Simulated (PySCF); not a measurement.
**C₄H₈Si: core binding energies at several levels of theory**

Aim: compute the core binding energies of C₄H₈Si (`[SiH3][C@]12C[C@H]1C2`) at several levels, and see how far they spread and what each costs.

Programs: PySCF 2.14.0, with density-fitted response routines of our own. Each step states its level of theory. These are calculated values for one molecule in the gas phase, unless marked as measured. Atoms count from 0, in the outputs and in this text.

## (1) The starting structure

13 atoms, charge 0, multiplicity 1; geometry from: GFN2-xTB. The atoms were then displaced at random by about 0.01 Å, so the start is not that level's minimum.

Bonds of the start (Å): Si0–C1 1.89, C1–C2 1.52, C2–C3 1.50, C3–C4 1.47, C3–C1 1.47, C4–C1 1.50, Si0–H5 1.48, Si0–H6 1.45, Si0–H7 1.44, C2–H8 1.06, C2–H9 1.09, C3–H10 1.06, C4–H11 1.09, C4–H12 1.10.

## (2) Optimising the geometry at PBE0-D3(BJ)/def2-SVP

The job: settings as JSON, then the geometry in Å.

```
{"job": {"xc": "PBE0", "basis": "def2-SVP", "d3": "d3bj", "grid": 1, "shake": 0.01, "kind": "geom"}, "charge": 0, "multiplicity": 1}
Si     1.803650    -0.602260    -0.213340
C      0.035920    -0.065480     0.167540
C     -1.295080    -0.784390     0.036310
C     -1.041690     0.529060    -0.636760
C     -0.575640     1.250290     0.551270
H      2.531070     0.590350    -0.698880
H      1.760080    -1.618450    -1.248730
H      2.413980    -1.096020     0.999260
H     -1.303870    -1.670250    -0.547430
H     -1.933410    -0.831020     0.918610
H     -1.182470     0.817050    -1.647970
H      0.020080     2.154470     0.411300
H     -1.226810     1.309760     1.438170
```

Command:

```
$ OMP_NUM_THREADS=1 python probes_run.py task.json out
```

The driver reads the jobs from task.json and runs them one after another.

The log of the run:

```text
step   0  E = -446.14070009  max force = 0.027205
step   1  E = -446.14551296  max force = 0.010773
step   2  E = -446.14616637  max force = 0.002668
step   3  E = -446.14624198  max force = 0.001952
step   4  E = -446.14626102  max force = 0.001166
step   5  E = -446.14627581  max force = 0.001043
step   6  E = -446.14628237  max force = 0.000619
step   7  E = -446.14628534  max force = 0.000652
step   8  E = -446.14628681  max force = 0.000451
step   9  E = -446.14628705  max force = 0.000353
optimisation converged
```

Wall time 51 s (1 thread of Intel Xeon Platinum 8488C, shared host); peak memory 0.48 GiB.

Along the way:

```tsv
step	energy from step 0 (eV)	largest force component (eV/Å)
0	0.0000	1.3989
1	-0.1310	0.5540
2	-0.1487	0.1372
3	-0.1508	0.1004
4	-0.1513	0.0600
5	-0.1517	0.0536
6	-0.1519	0.0318
7	-0.1520	0.0335
8	-0.1520	0.0232
9	-0.1520	0.0182
```

Close pairs (by a distance rule), those that changed most:

```tsv
bond	before (Å)	after (Å)	change (Å)
Si0–H7	1.445	1.495	+0.051
Si0–H6	1.451	1.497	+0.045
Si0–C1	1.886	1.849	-0.037
C2–H8	1.061	1.096	+0.035
C3–H10	1.061	1.090	+0.029
C1–C3	1.470	1.490	+0.019
C3–C4	1.466	1.485	+0.019
Si0–H5	1.479	1.496	+0.017
```

The end geometry stands in the next job.

```tsv
at the end point	value
point group (found at 0.08 Å tolerance)	Cs
rotational constants (GHz, main isotopes)	8.170, 2.930, 2.521
dipole moment (D)	0.63
```

## (3) X-ray photoelectron lines: SCAN, X2C

The job: settings as JSON, then the geometry in Å.

```
{"job": {"kind": "xps"}, "charge": 0, "multiplicity": 1}
Si     1.980693    -0.731732    -0.312809
C      0.238982    -0.531540     0.275255
C     -0.950618    -1.451582     0.188815
C     -0.994980    -0.109222    -0.444453
C     -0.526965     0.688529     0.717162
H      2.482347     0.577931    -0.834605
H      2.019382    -1.748231    -1.410442
H      2.897187    -1.185574     0.777808
H     -0.860552    -2.321088    -0.471895
H     -1.543974    -1.631577     1.097924
H     -1.136956     0.177364    -1.486226
H     -0.069684     1.663070     0.511763
H     -1.093986     0.641784     1.659069
```

Level: delta-SCF UKS SCAN, pcX-2 on the ionised atom, pcseg-1 elsewhere, spin-free X2C.

The log of the run:

```text
ground state, core basis on atom 0 (Si), 156 functions
  cycle   1  E = -447.19671626  |g| = 3.86e-01
  cycle   2  E = -447.15017965  |g| = 5.64e-01
  cycle   3  E = -447.23856571  |g| = 4.61e-02
  cycle   4  E = -447.23895551  |g| = 2.60e-02
  cycle   5  E = -447.23910998  |g| = 9.05e-03
  cycle   6  E = -447.23912994  |g| = 2.87e-03
  cycle   7  E = -447.23913329  |g| = 6.27e-04
  cycle   8  E = -447.23913396  |g| = 2.11e-04
  E(ground) = -447.23663471 Eh
hole in Si 1s of atom 0
  cycle   1  E = -378.31856339  |g| = 4.35e+00
  cycle   2  E = -378.25167355  |g| = 2.20e+00
  cycle   3  E = -378.84761354  |g| = 9.21e-01
  cycle   4  E = -379.28583158  |g| = 4.10e-01
  cycle   5  E = -379.36689548  |g| = 1.44e-01
  cycle   6  E = -379.37615735  |g| = 4.79e-02
  cycle   7  E = -379.37710520  |g| = 2.09e-02
  cycle   8  E = -379.37734446  |g| = 3.65e-03
  cycle   9  E = -379.37734966  |g| = 2.10e-03
  cycle  10  E = -379.37735162  |g| = 2.70e-04
  E(ion) = -379.38278262 Eh   <S^2> = 0.7523   hole on atom = 1.000   binding energy = 1846.397 eV
hole in Si 2p of atom 0
  cycle   1  E = -442.97798046  |g| = 1.23e+00
  cycle   2  E = -442.73056333  |g| = 1.17e+00
  cycle   3  E = -443.20467072  |g| = 3.99e-01
  cycle   4  E = -443.29296623  |g| = 1.37e-01
  cycle   5  E = -443.30124860  |g| = 5.04e-02
  cycle   6  E = -443.30242990  |g| = 2.08e-02
  cycle   7  E = -443.30265546  |g| = 3.88e-03
  cycle   8  E = -443.30266167  |g| = 1.99e-03
  cycle   9  E = -443.30266399  |g| = 3.42e-04
  E(ion) = -443.31151010 Eh   <S^2> = 0.7522   hole on atom = 1.002   binding energy = 106.808 eV
  2p3/2 = 106.608 eV   2p1/2 = 107.231 eV
ground state, core basis on atom 1 (C), 145 functions
  cycle   1  E = -447.14796871  |g| = 6.18e-02
  cycle   2  E = -447.14802536  |g| = 2.18e-02
  cycle   3  E = -447.14809735  |g| = 1.59e-02
  cycle   4  E = -447.14815438  |g| = 5.87e-03
  cycle   5  E = -447.14816268  |g| = 6.13e-04
  cycle   6  E = -447.14816467  |g| = 2.13e-04
  E(ground) = -447.18795107 Eh
hole in C 1s of atom 1
  cycle   1  E = -435.88914884  |g| = 1.53e+00
  cycle   2  E = -434.69265363  |g| = 2.17e+00
  cycle   3  E = -436.39741468  |g| = 4.29e-01
  cycle   4  E = -436.46079160  |g| = 1.94e-01
  cycle   5  E = -436.47664589  |g| = 7.10e-02
  cycle   6  E = -436.47910368  |g| = 1.20e-02
  cycle   7  E = -436.47916723  |g| = 7.59e-03
  cycle   8  E = -436.47920236  |g| = 2.25e-03
  cycle   9  E = -436.47920778  |g| = 1.09e-03
  cycle  10  E = -436.47920953  |g| = 3.31e-04
  E(ion) = -436.51735172 Eh   <S^2> = 0.7750   hole on atom = 1.000   binding energy = 290.362 eV
ground state, core basis on atom 2 (C), 145 functions
  cycle   1  E = -447.14637538  |g| = 5.68e-02
  cycle   2  E = -447.14634085  |g| = 1.75e-02
  cycle   3  E = -447.14629534  |g| = 2.22e-02
  cycle   4  E = -447.14641926  |g| = 2.64e-03
  cycle   5  E = -447.14641855  |g| = 5.47e-04
  cycle   6  E = -447.14641798  |g| = 7.93e-05
  E(ground) = -447.18571481 Eh
hole in C 1s of atom 2
  cycle   1  E = -435.88216734  |g| = 1.51e+00
  cycle   2  E = -435.04507170  |g| = 1.93e+00
  cycle   3  E = -436.39772916  |g| = 3.60e-01
  cycle   4  E = -436.44439262  |g| = 1.39e-01
  cycle   5  E = -436.45316496  |g| = 5.35e-02
  cycle   6  E = -436.45450189  |g| = 1.36e-02
  cycle   7  E = -436.45456577  |g| = 9.66e-03
  cycle   8  E = -436.45461807  |g| = 2.86e-03
  cycle   9  E = -436.45462289  |g| = 1.10e-03
  cycle  10  E = -436.45462523  |g| = 4.54e-04
  E(ion) = -436.49316194 Eh   <S^2> = 0.7711   hole on atom = 1.000   binding energy = 290.959 eV
ground state, core basis on atom 3 (C), 145 functions
  cycle   1  E = -447.14721503  |g| = 5.87e-02
  cycle   2  E = -447.14713885  |g| = 2.56e-02
  cycle   3  E = -447.14713789  |g| = 2.55e-02
  cycle   4  E = -447.14730012  |g| = 3.44e-03
  cycle   5  E = -447.14730342  |g| = 7.03e-04
  cycle   6  E = -447.14730362  |g| = 1.15e-04
  E(ground) = -447.18691108 Eh
hole in C 1s of atom 3
  cycle   1  E = -435.87776331  |g| = 1.52e+00
  cycle   2  E = -434.82404089  |g| = 2.08e+00
  cycle   3  E = -436.39284958  |g| = 3.90e-01
  cycle   4  E = -436.44969254  |g| = 1.49e-01
  cycle   5  E = -436.45785196  |g| = 6.99e-02
  cycle   6  E = -436.46037375  |g| = 1.45e-02
  cycle   7  E = -436.46048054  |g| = 6.64e-03
  cycle   8  E = -436.46050908  |g| = 2.88e-03
  cycle   9  E = -436.46051644  |g| = 1.34e-03
  cycle  10  E = -436.46051874  |g| = 3.17e-04
  E(ion) = -436.49886160 Eh   <S^2> = 0.7751   hole on atom = 1.000   binding energy = 290.837 eV
```

Wall time 39 s (1 thread of Intel Xeon Platinum 8488C, shared host); peak memory 0.52 GiB.

The holes in one table. −ε is the ground-state orbital energy:

```tsv
hole	stands for	environment	ΔSCF (eV; 2p as the shell's mean)	−ε (eV)	⟨S²⟩
Si1s on Si0	Si0	silicon bonded to C, 3 H	1846.40	1793.2	0.752
Si2p on Si0	Si0	silicon bonded to C, 3 H	106.82	96.1	0.752
C1s on C1	C1	three-membered-ring carbon	290.36	274.0	0.775
C1s on C2	C2, C4	three-membered-ring carbon	290.96	274.2	0.771
C1s on C3	C3	three-membered-ring carbon	290.84	274.3	0.775
```

Each hole run stands for the others of its class of like atoms.

With the spin-orbit splitting: Si0 2p3/2 106.61, 2p1/2 107.23 eV. The table gives each 2p level as the mean over the whole 2p shell (two parts 2p3/2, one part 2p1/2), which differs a little from the single hole in the log.

## (4) X-ray photoelectron lines: B3LYP, X2C

Settings changed since step 3:

```diff
@@ -1,2 +1,2 @@
-{"job": {"kind": "xps"}, "charge": 0, "multiplicity": 1}
+{"job": {"kind": "xps", "xc": "B3LYP"}, "charge": 0, "multiplicity": 1}
 Si     1.980693    -0.731732    -0.312809
```

Method: delta-SCF UKS B3LYP, pcX-2 on the ionised atom, pcseg-1 elsewhere, spin-free X2C.

The log of the run:

```text
ground state, core basis on atom 0 (Si), 156 functions
  cycle   1  E = -447.30137730  |g| = 2.92e-01
  cycle   2  E = -447.28735082  |g| = 3.79e-01
  cycle   3  E = -447.32578320  |g| = 3.38e-02
  cycle   4  E = -447.32596279  |g| = 1.94e-02
  cycle   5  E = -447.32604444  |g| = 5.87e-03
  cycle   6  E = -447.32605282  |g| = 1.36e-03
  cycle   7  E = -447.32605393  |g| = 2.25e-04
  E(ground) = -447.32600442 Eh
hole in Si 1s of atom 0
  cycle   1  E = -378.44242329  |g| = 4.39e+00
  cycle   2  E = -378.69181479  |g| = 2.04e+00
  cycle   3  E = -379.25029560  |g| = 6.93e-01
  cycle   4  E = -379.46054978  |g| = 3.30e-01
  cycle   5  E = -379.51636598  |g| = 9.04e-02
  cycle   6  E = -379.52017402  |g| = 2.15e-02
  cycle   7  E = -379.52036462  |g| = 8.86e-03
  cycle   8  E = -379.52040773  |g| = 1.23e-03
  cycle   9  E = -379.52040859  |g| = 4.46e-04
  E(ion) = -379.52032754 Eh   <S^2> = 0.7518   hole on atom = 1.000   binding energy = 1845.086 eV
hole in Si 2p of atom 0
  cycle   1  E = -443.07140077  |g| = 1.23e+00
  cycle   2  E = -443.01926918  |g| = 1.03e+00
  cycle   3  E = -443.35771074  |g| = 2.71e-01
  cycle   4  E = -443.39538373  |g| = 1.02e-01
  cycle   5  E = -443.40018424  |g| = 2.97e-02
  cycle   6  E = -443.40059980  |g| = 1.01e-02
  cycle   7  E = -443.40065363  |g| = 1.19e-03
  cycle   8  E = -443.40065405  |g| = 7.82e-04
  cycle   9  E = -443.40065485  |g| = 2.03e-04
  E(ion) = -443.40059560 Eh   <S^2> = 0.7523   hole on atom = 1.002   binding energy = 106.816 eV
  2p3/2 = 106.618 eV   2p1/2 = 107.236 eV
ground state, core basis on atom 1 (C), 145 functions
  cycle   1  E = -447.26117709  |g| = 4.70e-02
  cycle   2  E = -447.26105583  |g| = 3.32e-02
  cycle   3  E = -447.26124785  |g| = 2.03e-02
  cycle   4  E = -447.26134636  |g| = 3.33e-03
  cycle   5  E = -447.26135175  |g| = 7.81e-04
  cycle   6  E = -447.26134851  |g| = 6.06e-05
  E(ground) = -447.26115944 Eh
hole in C 1s of atom 1
  cycle   1  E = -436.00756728  |g| = 1.54e+00
  cycle   2  E = -435.01942654  |g| = 2.08e+00
  cycle   3  E = -436.53781771  |g| = 3.43e-01
  cycle   4  E = -436.57956185  |g| = 1.44e-01
  cycle   5  E = -436.58864049  |g| = 4.39e-02
  cycle   6  E = -436.58957680  |g| = 5.81e-03
  cycle   7  E = -436.58959395  |g| = 2.72e-03
  cycle   8  E = -436.58959823  |g| = 7.61e-04
  cycle   9  E = -436.58959999  |g| = 2.37e-04
  E(ion) = -436.58936435 Eh   <S^2> = 0.7621   hole on atom = 1.000   binding energy = 290.394 eV
ground state, core basis on atom 2 (C), 145 functions
  cycle   1  E = -447.26007462  |g| = 4.57e-02
  cycle   2  E = -447.25996045  |g| = 3.06e-02
  cycle   3  E = -447.26009723  |g| = 1.86e-02
  cycle   4  E = -447.26018013  |g| = 2.74e-03
  cycle   5  E = -447.26018234  |g| = 3.61e-04
  E(ground) = -447.26016624 Eh
hole in C 1s of atom 2
  cycle   1  E = -435.99965894  |g| = 1.52e+00
  cycle   2  E = -435.35098634  |g| = 1.84e+00
  cycle   3  E = -436.52811951  |g| = 2.89e-01
  cycle   4  E = -436.55912775  |g| = 9.80e-02
  cycle   5  E = -436.56360205  |g| = 3.02e-02
  cycle   6  E = -436.56405510  |g| = 4.72e-03
  cycle   7  E = -436.56406690  |g| = 2.71e-03
  cycle   8  E = -436.56407076  |g| = 1.30e-03
  cycle   9  E = -436.56407262  |g| = 3.06e-04
  E(ion) = -436.56411058 Eh   <S^2> = 0.7607   hole on atom = 1.000   binding energy = 291.054 eV
ground state, core basis on atom 3 (C), 145 functions
  cycle   1  E = -447.26072373  |g| = 4.33e-02
  cycle   2  E = -447.26066509  |g| = 2.23e-02
  cycle   3  E = -447.26069171  |g| = 1.93e-02
  cycle   4  E = -447.26077915  |g| = 1.79e-03
  cycle   5  E = -447.26078014  |g| = 3.41e-04
  E(ground) = -447.26074199 Eh
hole in C 1s of atom 3
  cycle   1  E = -435.99453061  |g| = 1.53e+00
  cycle   2  E = -435.14661194  |g| = 1.99e+00
  cycle   3  E = -436.52578871  |g| = 3.17e-01
  cycle   4  E = -436.56239275  |g| = 1.20e-01
  cycle   5  E = -436.56838201  |g| = 4.69e-02
  cycle   6  E = -436.56948383  |g| = 6.57e-03
  cycle   7  E = -436.56950662  |g| = 2.68e-03
  cycle   8  E = -436.56951182  |g| = 1.00e-03
  cycle   9  E = -436.56951356  |g| = 2.77e-04
  E(ion) = -436.56950252 Eh   <S^2> = 0.7619   hole on atom = 1.000   binding energy = 290.923 eV
```

Wall time 38 s (1 thread of Intel Xeon Platinum 8488C, shared host); peak memory 0.58 GiB.

Binding energies by hole, beside the orbital energy of the ground state; the difference holds orbital relaxation and, for a density functional, its self-interaction error:

```tsv
hole	stands for	environment	ΔSCF (eV; 2p as the shell's mean)	−ε (eV)	⟨S²⟩
Si1s on Si0	Si0	silicon bonded to C, 3 H	1845.09	1802.8	0.752
Si2p on Si0	Si0	silicon bonded to C, 3 H	106.82	98.7	0.752
C1s on C1	C1	three-membered-ring carbon	290.39	277.3	0.762
C1s on C2	C2, C4	three-membered-ring carbon	291.05	277.5	0.761
C1s on C3	C3	three-membered-ring carbon	290.92	277.7	0.762
```

Each hole run stands for the others of its class of like atoms.

With the spin-orbit splitting: Si0 2p3/2 106.62, 2p1/2 107.24 eV. The table gives each 2p level as the mean over the whole 2p shell (two parts 2p3/2, one part 2p1/2), which differs a little from the single hole in the log.

## (5) Core-electron binding energies: PBE0, X2C

Settings changed since step 4:

```diff
@@ -1,2 +1,2 @@
-{"job": {"kind": "xps", "xc": "B3LYP"}, "charge": 0, "multiplicity": 1}
+{"job": {"kind": "xps", "xc": "PBE0"}, "charge": 0, "multiplicity": 1}
 Si     1.980693    -0.731732    -0.312809
```

Method: delta-SCF UKS PBE0, pcX-2 on the ionised atom, pcseg-1 elsewhere, spin-free X2C.

The log of the run:

```text
ground state, core basis on atom 0 (Si), 156 functions
  cycle   1  E = -446.96764323  |g| = 2.48e-01
  cycle   2  E = -446.96334251  |g| = 2.88e-01
  cycle   3  E = -446.98525633  |g| = 3.11e-02
  cycle   4  E = -446.98542230  |g| = 1.63e-02
  cycle   5  E = -446.98548070  |g| = 4.71e-03
  cycle   6  E = -446.98548594  |g| = 9.62e-04
  cycle   7  E = -446.98548620  |g| = 2.14e-04
  E(ground) = -446.98547130 Eh
hole in Si 1s of atom 0
  cycle   1  E = -378.13386727  |g| = 4.38e+00
  cycle   2  E = -378.52918183  |g| = 1.89e+00
  cycle   3  E = -379.01560038  |g| = 5.97e-01
  cycle   4  E = -379.16902741  |g| = 2.80e-01
  cycle   5  E = -379.20944428  |g| = 6.89e-02
  cycle   6  E = -379.21164979  |g| = 1.60e-02
  cycle   7  E = -379.21176008  |g| = 6.09e-03
  cycle   8  E = -379.21178114  |g| = 9.23e-04
  cycle   9  E = -379.21178155  |g| = 3.57e-04
  E(ion) = -379.21173964 Eh   <S^2> = 0.7519   hole on atom = 1.000   binding energy = 1844.217 eV
hole in Si 2p of atom 0
  cycle   1  E = -442.74456580  |g| = 1.22e+00
  cycle   2  E = -442.75957981  |g| = 9.40e-01
  cycle   3  E = -443.03964948  |g| = 2.40e-01
  cycle   4  E = -443.06916531  |g| = 8.71e-02
  cycle   5  E = -443.07269195  |g| = 2.43e-02
  cycle   6  E = -443.07297108  |g| = 7.88e-03
  cycle   7  E = -443.07300403  |g| = 1.06e-03
  cycle   8  E = -443.07300450  |g| = 6.84e-04
  cycle   9  E = -443.07300396  |g| = 2.16e-04
  E(ion) = -443.07298062 Eh   <S^2> = 0.7528   hole on atom = 1.002   binding energy = 106.464 eV
  2p3/2 = 106.267 eV   2p1/2 = 106.883 eV
ground state, core basis on atom 1 (C), 145 functions
  cycle   1  E = -446.92306530  |g| = 6.17e-02
  cycle   2  E = -446.92299275  |g| = 2.91e-02
  cycle   3  E = -446.92305234  |g| = 2.53e-02
  cycle   4  E = -446.92321041  |g| = 2.70e-03
  cycle   5  E = -446.92321223  |g| = 6.21e-04
  cycle   6  E = -446.92321197  |g| = 5.84e-05
  E(ground) = -446.92309899 Eh
hole in C 1s of atom 1
  cycle   1  E = -435.68607748  |g| = 1.54e+00
  cycle   2  E = -434.87406110  |g| = 1.95e+00
  cycle   3  E = -436.21797998  |g| = 3.34e-01
  cycle   4  E = -436.25950814  |g| = 1.27e-01
  cycle   5  E = -436.26653293  |g| = 3.83e-02
  cycle   6  E = -436.26724718  |g| = 5.22e-03
  cycle   7  E = -436.26726376  |g| = 2.68e-03
  cycle   8  E = -436.26727066  |g| = 9.06e-04
  cycle   9  E = -436.26727096  |g| = 2.58e-04
  E(ion) = -436.26710130 Eh   <S^2> = 0.7663   hole on atom = 1.000   binding energy = 289.964 eV
ground state, core basis on atom 2 (C), 145 functions
  cycle   1  E = -446.92084956  |g| = 6.15e-02
  cycle   2  E = -446.92074326  |g| = 3.11e-02
  cycle   3  E = -446.92082314  |g| = 2.49e-02
  cycle   4  E = -446.92097452  |g| = 2.42e-03
  cycle   5  E = -446.92097709  |g| = 3.18e-04
  E(ground) = -446.92103484 Eh
hole in C 1s of atom 2
  cycle   1  E = -435.68071194  |g| = 1.52e+00
  cycle   2  E = -435.18220113  |g| = 1.72e+00
  cycle   3  E = -436.20987542  |g| = 2.80e-01
  cycle   4  E = -436.23995218  |g| = 8.69e-02
  cycle   5  E = -436.24350787  |g| = 2.56e-02
  cycle   6  E = -436.24384070  |g| = 4.09e-03
  cycle   7  E = -436.24385287  |g| = 2.16e-03
  cycle   8  E = -436.24385600  |g| = 1.47e-03
  cycle   9  E = -436.24385777  |g| = 3.44e-04
  E(ion) = -436.24395021 Eh   <S^2> = 0.7643   hole on atom = 1.000   binding energy = 290.538 eV
ground state, core basis on atom 3 (C), 145 functions
  cycle   1  E = -446.92197121  |g| = 5.96e-02
  cycle   2  E = -446.92193054  |g| = 2.12e-02
  cycle   3  E = -446.92192294  |g| = 2.18e-02
  cycle   4  E = -446.92203788  |g| = 1.65e-03
  cycle   5  E = -446.92203902  |g| = 3.05e-04
  E(ground) = -446.92205234 Eh
hole in C 1s of atom 3
  cycle   1  E = -435.67516206  |g| = 1.53e+00
  cycle   2  E = -434.99384354  |g| = 1.86e+00
  cycle   3  E = -436.20651499  |g| = 3.10e-01
  cycle   4  E = -436.24276513  |g| = 1.09e-01
  cycle   5  E = -436.24783681  |g| = 4.11e-02
  cycle   6  E = -436.24868528  |g| = 5.90e-03
  cycle   7  E = -436.24870581  |g| = 2.63e-03
  cycle   8  E = -436.24871124  |g| = 1.11e-03
  cycle   9  E = -436.24871389  |g| = 3.09e-04
  E(ion) = -436.24874731 Eh   <S^2> = 0.7659   hole on atom = 1.000   binding energy = 290.435 eV
```

Wall time 42 s (1 thread of Intel Xeon Platinum 8488C, shared host); peak memory 0.59 GiB.

Binding energies by hole, beside the orbital energy of the ground state; the difference holds orbital relaxation and, for a density functional, its self-interaction error:

```tsv
hole	stands for	environment	ΔSCF (eV; 2p as the shell's mean)	−ε (eV)	⟨S²⟩
Si1s on Si0	Si0	silicon bonded to C, 3 H	1844.22	1806.5	0.752
Si2p on Si0	Si0	silicon bonded to C, 3 H	106.47	99.4	0.753
C1s on C1	C1	three-membered-ring carbon	289.96	278.8	0.766
C1s on C2	C2, C4	three-membered-ring carbon	290.54	278.9	0.764
C1s on C3	C3	three-membered-ring carbon	290.44	279.1	0.766
```

Each hole run stands for the others of its class of like atoms.

With the spin-orbit splitting: Si0 2p3/2 106.27, 2p1/2 106.88 eV. The table gives each 2p level as the mean over the whole 2p shell (two parts 2p3/2, one part 2p1/2), which differs a little from the single hole in the log.

(Continued in part 2 of 3.)
